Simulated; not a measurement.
**2 structures of Rb3Sr: ranking of polymorphs by energy, by script**

Computed with an electronic-structure code, driven from Python. Level of theory: DFT PBE, plane waves, PAW.

**1. Starting point**

Rb3Sr Fm-3m: Symmetry: Fm-3m, No. 225, cubic system. The conventional cell has a = 10.881 Å, b = 10.881 Å, c = 10.881 Å, α = 90.00°, β = 90.00°, γ = 90.00°.

Rb3Sr Pm-3m: The structure is cubic, space group Pm-3m (No. 221). The conventional cell has a = 6.829 Å, b = 6.829 Å, c = 6.829 Å, α = 90.00°, β = 90.00°, γ = 90.00°.

The script holds or builds the structure itself.

**2. Script**

The input, run_polymorphs.py:

```python
"""Relative energies of Rb3Sr phases, after relaxing atoms and volume at fixed cell shape."""

import warnings

import dft as az
import numpy as np
import spglib

PHASES = {
    "Fm-3m": (
        [(0.0, 5.440288, 5.440288), (5.440288, 0.0, 5.440288), (5.440288, 5.440288, 0.0)],
        [
            ("Rb", (0.25, 0.25, 0.25)),
            ("Rb", (0.75, 0.75, 0.75)),
            ("Rb", (0.5, 0.5, 0.5)),
            ("Sr", (0.0, 0.0, 0.0)),
        ],
    ),
    "Pm-3m": (
        [(6.828638, 0.0, 0.0), (0.0, 6.828638, 0.0), (0.0, 0.0, 6.828638)],
        [
            ("Rb", (0.5, 0.0, 0.0)),
            ("Rb", (0.0, 0.5, 0.0)),
            ("Rb", (0.0, 0.0, 0.5)),
            ("Sr", (0.5, 0.5, 0.5)),
        ],
    ),
}


def build(vectors, sites):
    crystal = az.Crystal(lattice=az.Lattice.of(vectors))
    for symbol, position in sites:
        crystal = crystal.atom(symbol, position)
    return crystal


def run_phase(name, crystal):
    calc = (
        crystal.calculation()
        .functional("pbe")
        .basis(28 * az.Ry)
        .scf(tolerance=1e-05, max_iterations=100)
        .kpoints(spacing=0.3)
        .occupations("fermi_dirac", width=0.05)
        .stress()
        .band_table()
    )
    calc = calc.relax(force_tolerance=0.01, fix_cell=["shape"])
    return calc.run(threads=1, pin="off")


def volume_per_atom(outcome):
    return abs(np.linalg.det(outcome.lattice.cell_ang)) / len(outcome.lattice.sites)


def space_group(outcome):
    sites = outcome.report["lattice"]["sites"]
    kinds = sorted({site["symbol"] for site in sites})
    cell = (outcome.lattice.cell_ang, [site["position_frac"] for site in sites], [kinds.index(site["symbol"]) for site in sites])
    return spglib.get_spacegroup(cell, symprec=0.01)


def pressure_gpa(outcome):
    return float(np.trace(outcome.report["stress_gpa"]) / 3)

warnings.simplefilter("ignore", az.DeckWarning)

phases = {name: build(*cell) for name, cell in PHASES.items()}

done = {}
for name, crystal in phases.items():
    try:
        done[name] = run_phase(name, crystal)
    except az.NonConvergedError as error:
        print(name, "did not converge:", str(error)[:120])

energy = {name: o.report["energy_sigma0_ev"] / len(o.lattice.sites) for name, o in done.items()}
lowest = min(energy.values())
rows = [(name, len(o.lattice.sites), 1000 * (energy[name] - lowest), volume_per_atom(o), space_group(o), pressure_gpa(o)) for name, o in done.items()]
rows.sort(key=lambda row: row[2])
print("     phase       atoms  dE (meV/atom)  V (A^3/atom)  space group     P (GPa)")
for row in rows:
    print(f"{str(row[0]):>10}  {row[1]:10d}  {row[2]:13.1f}  {row[3]:12.3f}  {str(row[4]):>11}  {row[5]:10.2f}")
print("lowest in energy:", rows[0][0])
```

**3. The input behind the calls**

The engine receives this input (first run):

```yaml
crystal:
  lattice:
    - [0.0, 5.440288, 5.440288]
    - [5.440288, 0.0, 5.440288]
    - [5.440288, 5.440288, 0.0]
  atoms:
    - { symbol: Rb, position: [0.25, 0.25, 0.25] }
    - { symbol: Rb, position: [0.75, 0.75, 0.75] }
    - { symbol: Rb, position: [0.5, 0.5, 0.5] }
    - { symbol: Sr, position: [0.0, 0.0, 0.0] }
basis:
  ecutwfc: 380.959407443832
kpoints:
  mp_grid:
    kspacing: 0.3
hamiltonian:
  xc: pbe
scf:
  max_iter: 100
  convergence:
    dr2_threshold: 1.0e-05
  occupations:
    method: fermi_dirac
    width: 0.05
relax:
  f_tol: 0.01
  cell:
    fix: [shape]
output:
  stress: true
  eigenvalues: true
```

**4. Launch**

Launch:

```sh
> python run_polymorphs.py
```

**Question.** How long does this script take on 1 thread of Intel Xeon Platinum 8488C (Sapphire Rapids), shared host, and how much memory does it need?

About 9.1 s, with a peak of 0.55 GiB.
